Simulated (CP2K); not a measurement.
# PM3 run of SiN2H4Cl2 (SMILES N[Si](N)(Cl)Cl)

Aim: the vertical ionisation energy of SiN2H4Cl2 at PM3, from 2 runs. Input form: an ASE script.

The results are computed with CP2K 2026.2.

1 further run of the same task is left out (set aside as unsound or not needed).

### 1 The structure to begin with

The species is SiN2H4Cl2 (9 atoms), meant as a singlet with charge 0. SMILES: `N[Si](N)(Cl)Cl`. The coordinates come from a GFN2-xTB relaxation. This is one conformer, not always the lowest.

Bond lengths: N1–Si2 1.714 Å, Si2–N3 1.714 Å, Si2–Cl4 2.026 Å, Si2–Cl5 2.026 Å, N1–H6 1.006 Å, N1–H7 1.006 Å, N3–H8 1.006 Å, N3–H9 1.006 Å. Some angles: N1–Si2–N3 105.9°, N1–Si2–Cl4 116.1°, N1–Si2–Cl5 105.2°, N3–Si2–Cl4 105.1°, N3–Si2–Cl5 116.0°, Cl4–Si2–Cl5 108.8°, Si2–N1–H6 119.5°, Si2–N1–H7 120.4°, Si2–N3–H8 120.3°, Si2–N3–H9 119.4°.

### 2 Energy and forces at PM3

The input, molecule.xyz:

```xyz
9

N      0.005600     1.373830    -0.514200
Si    -0.083450    -0.331720    -0.369620
N      0.163790    -0.676580     1.291500
Cl    -1.869420    -1.173150    -0.824950
Cl     1.319390    -1.047380    -1.644670
H     -0.599150     1.950660     0.044960
H      0.190530     1.800610    -1.406160
H     -0.117510    -1.563770     1.673480
H      0.990210    -0.332510     1.749650
```

The input, calc.py:

```python
import numpy as np
from ase.io import read
from ase.calculators.cp2k import CP2K

atoms = read("molecule.xyz")
atoms.set_cell([11.2, 11.5, 11.4])
atoms.center()
template = """
&FORCE_EVAL
  METHOD QUICKSTEP
  &DFT
    CHARGE 0
    MULTIPLICITY 1
    &QS
      METHOD PM3
      EPS_DEFAULT 1.0E-10
      &SE
        &COULOMB
          CUTOFF [angstrom] 50
          RC_RANGE [angstrom] 0
        &END COULOMB
        &EXCHANGE
          CUTOFF [angstrom] 50
          RC_RANGE [angstrom] 0
        &END EXCHANGE
      &END SE
    &END QS
    &POISSON
      PERIODIC NONE
      POISSON_SOLVER ANALYTIC
    &END POISSON
    &SCF
      SCF_GUESS ATOMIC
      EPS_SCF 1.0E-06
      MAX_SCF 100
      ADDED_MOS 4
      &DIAGONALIZATION
        ALGORITHM STANDARD
      &END DIAGONALIZATION
      &MIXING
        METHOD DIRECT_P_MIXING
        ALPHA 0.4
      &END MIXING
    &END SCF
    &PRINT
      &MOMENTS
        PERIODIC F
        REFERENCE COM
        MAX_MOMENT 1
      &END MOMENTS
      &MO ON
        ENERGIES T
        OCCUPATION_NUMBERS T
        NDIGITS 6
        &EACH
          QS_SCF 0
        &END EACH
        ADD_LAST NUMERIC
      &END MO
      &HIRSHFELD OFF
      &END HIRSHFELD
    &END PRINT
  &END DFT
  &SUBSYS
  &END SUBSYS
&END FORCE_EVAL
"""
calc = CP2K(command="cp2k.psmp -s", label="run", inp=template, basis_set=None, basis_set_file=None, potential_file=None, pseudo_potential=None, xc=None, cutoff=None, max_scf=None, charge=None, uks=False,
            force_eval_method=None, print_level="LOW", poisson_solver=None, stress_tensor=False)
atoms.calc = calc
print("E / eV:", round(atoms.get_potential_energy(), 6))
forces = atoms.get_forces()
print(np.array2string(forces, precision=5, suppress_small=True))
print("largest force / (eV/A): %.4f" % np.linalg.norm(forces, axis=1).max())
```

Command:

```sh
$ OMP_NUM_THREADS=1 python calc.py
```

The program printed:

```text
E / eV: -1096.924795
[[-0.05566  1.65659 -0.41797]
 [-0.11133 -0.44999 -0.49163]
 [ 0.32017 -0.64346  1.54889]
 [-0.47613 -0.21619 -0.19412]
 [ 0.35815 -0.2597  -0.33994]
 [ 0.16839 -0.10722 -0.26979]
 [-0.13739 -0.08264  0.33254]
 [ 0.17922  0.30992 -0.08384]
 [-0.24543 -0.2073  -0.08415]]
largest force / (eV/A): 1.7094
```

run.out:

```text
CP2K| version string:                                       CP2K version 2026.2
 CP2K| Input file name                                                   run.inp

 GLOBAL| Basis set file name                                           BASIS_SET
 GLOBAL| Potential file name                                           POTENTIAL
 GLOBAL| Coordinate file name                                      __STD_INPUT__
 GLOBAL| Method name                                                        CP2K
 GLOBAL| Project name                                                        run
 GLOBAL| Run type                                                   ENERGY_FORCE
 GLOBAL| FFT library                                                       FFTW3
 GLOBAL| Diagonalization library                                       ScaLAPACK
 GLOBAL| Global print level                                                  LOW
 GLOBAL| Total number of message passing processes                             1
 GLOBAL| Number of threads for this process                                    1
 GLOBAL| CPU model name                          AMD EPYC 7R43 64-Core Processor

 GENERATE|  Preliminary Number of Bonds generated:                             0
 GENERATE|  Achieved consistency in connectivity generation.

[... 3 lines left out ...]
 *** WARNING in qs_kind_types.F:2264 :: Information provided in the input ***
[... 5 lines left out ...]
 *** WARNING in qs_kind_types.F:2264 :: Information provided in the input ***
[... 76 lines left out ...]
  *** SCF run converged in    18 steps ***
[... 9 lines left out ...]
  Heat of formation [kcal/mol]:                              -119.30725504522398
[... 14 lines left out ...]
 SE_DIPOLE| Moment [a.u.]          -0.19140821      -0.76343341      -0.84156710
[... 1 line left out ...]
 SE_DIPOLE| Derivative [a.u.]       0.00000000       0.00000000       0.00000000
[... 27 lines left out ...]
 -------------------------------------------------------------------------------
```

It took 1.8 s on 1 thread of AMD EPYC 7R43 (Zen 3), shared host; peak memory 0.18 GiB.

### 3 The doublet cation at the same level

molecule.xyz is that of step 2.

The input, calc.py:

```python
import numpy as np
from ase.io import read
from ase.calculators.cp2k import CP2K

atoms = read("molecule.xyz")
atoms.set_cell([11.2, 11.5, 11.4])
atoms.center()
cp2k_input = """
&FORCE_EVAL
  METHOD Quickstep
  &DFT
    CHARGE 1
    MULTIPLICITY 2
    UNRESTRICTED_KOHN_SHAM T
    # Quickstep
    &QS
      METHOD PM3
      EPS_DEFAULT 1.0E-10
      &SE
        &COULOMB
          CUTOFF [angstrom] 50
          RC_RANGE [angstrom] 0
        &END COULOMB
        &EXCHANGE
          CUTOFF [angstrom] 50
          RC_RANGE [angstrom] 0
        &END EXCHANGE
      &END SE
    &END QS
    # cluster boundary conditions
    &POISSON
      PERIODIC NONE
      POISSON_SOLVER ANALYTIC
    &END POISSON
    # self-consistent field
    &SCF
      SCF_GUESS ATOMIC
      EPS_SCF 1.0E-06
      MAX_SCF 40
      &OT
        MINIMIZER CG
        PRECONDITIONER FULL_ALL
      &END OT
      &OUTER_SCF
        EPS_SCF 1.0E-06
        MAX_SCF 10
      &END OUTER_SCF
    &END SCF
    # extra output
    &PRINT
      &MOMENTS
        PERIODIC F
        REFERENCE COM
        MAX_MOMENT 1
      &END MOMENTS
      &MO_CUBES
        NLUMO 5
        NHOMO -1
        WRITE_CUBE F
      &END MO_CUBES
      &HIRSHFELD OFF
      &END HIRSHFELD
    &END PRINT
  &END DFT
  # structure
  &SUBSYS
  &END SUBSYS
&END FORCE_EVAL
"""
cp2k = CP2K(command="cp2k.psmp -s", label="mol", inp=cp2k_input, basis_set=None, basis_set_file=None, potential_file=None, pseudo_potential=None, xc=None, cutoff=None, max_scf=None, charge=None, uks=False,
            force_eval_method=None, print_level="LOW", poisson_solver=None, stress_tensor=False)
atoms.calc = cp2k
e = atoms.get_potential_energy()
f = atoms.get_forces()
print(f"energy = {e:.6f} eV")
print("forces (eV/angstrom):")
for s, v in zip(atoms.get_chemical_symbols(), f):
    print(f"{s:2s} {v[0]:10.5f} {v[1]:10.5f} {v[2]:10.5f}")
```

Command:

```sh
$ OMP_NUM_THREADS=1 python calc.py
```

The program printed:

```text
energy = -1088.135551 eV
forces (eV/angstrom):
N    -0.26264    1.05366    0.02090
Si   -1.06041    0.36208   -3.47019
N     1.79795   -1.84459    2.51028
Cl   -0.08052   -0.10893    0.16270
Cl    0.19071   -0.19425    0.18713
H     0.16136    0.05677   -0.30208
H     0.05330    0.00467    0.29305
H    -0.23071    0.56142    0.28921
H    -0.56905    0.10917    0.30901
```

mol.out:

```text
CP2K| version string:                                       CP2K version 2026.2
 CP2K| Input file name                                                   mol.inp

 GLOBAL| Basis set file name                                           BASIS_SET
 GLOBAL| Potential file name                                           POTENTIAL
 GLOBAL| Coordinate file name                                      __STD_INPUT__
 GLOBAL| Method name                                                        CP2K
 GLOBAL| Project name                                                        mol
 GLOBAL| Run type                                                   ENERGY_FORCE
 GLOBAL| FFT library                                                       FFTW3
 GLOBAL| Diagonalization library                                       ScaLAPACK
 GLOBAL| Global print level                                                  LOW
 GLOBAL| Total number of message passing processes                             1
 GLOBAL| Number of threads for this process                                    1
 GLOBAL| CPU model name                          AMD EPYC 7R43 64-Core Processor

 GENERATE|  Preliminary Number of Bonds generated:                             0
 GENERATE|  Achieved consistency in connectivity generation.

 *** WARNING in qs_kind_types.F:2264 :: Information provided in the input ***
[... 5 lines left out ...]
 *** WARNING in qs_kind_types.F:2264 :: Information provided in the input ***
[... 77 lines left out ...]
  Step     Update method      Time    Convergence         Total energy    Change
[... 17 lines left out ...]
  Heat of formation [kcal/mol]:                                84.48848151754549
[... 12 lines left out ...]
  Step     Update method      Time    Convergence         Total energy    Change
[... 14 lines left out ...]
  Total energy [eV]:                                        -1088.13555138336096
[... 4 lines left out ...]
  outer SCF iter =    2 RMS gradient =   0.51E-06 energy =        -39.9882474599
[... 2 lines left out ...]
 SE_DIPOLE| Dipole type                                             non-periodic
[... 1 line left out ...]
 SE_DIPOLE| Moment [Debye]         -1.79509387      -2.27165493      -7.60273975
[... 2 lines left out ...]
 *** WARNING in qs_scf_post_se.F:140 :: Printing of MO cube files not ***
[... 28 lines left out ...]
 -------------------------------------------------------------------------------
```

It took 3.6 s on 1 thread of AMD EPYC 7R43 (Zen 3), shared host; peak memory 0.18 GiB.

### 4 Summary of results

At PM3:

```
                                          quantity            value
                   singlet SiN2H4Cl2: total energy     -40.31125 Eh
                  singlet SiN2H4Cl2: dipole moment           2.93 D
                    singlet SiN2H4Cl2: HOMO energy         -9.37 eV
                    singlet SiN2H4Cl2: LUMO energy         -0.40 eV
                  singlet SiN2H4Cl2: HOMO–LUMO gap          8.97 eV
              singlet SiN2H4Cl2: heat of formation  -119.3 kcal/mol
                      doublet cation: total energy     -39.98825 Eh
                 doublet cation: heat of formation    83.4 kcal/mol
vertical ionisation energy (to the doublet cation)         8.789 eV
```

The vertical ionisation energy comes to 8.79 eV (203 kcal/mol).
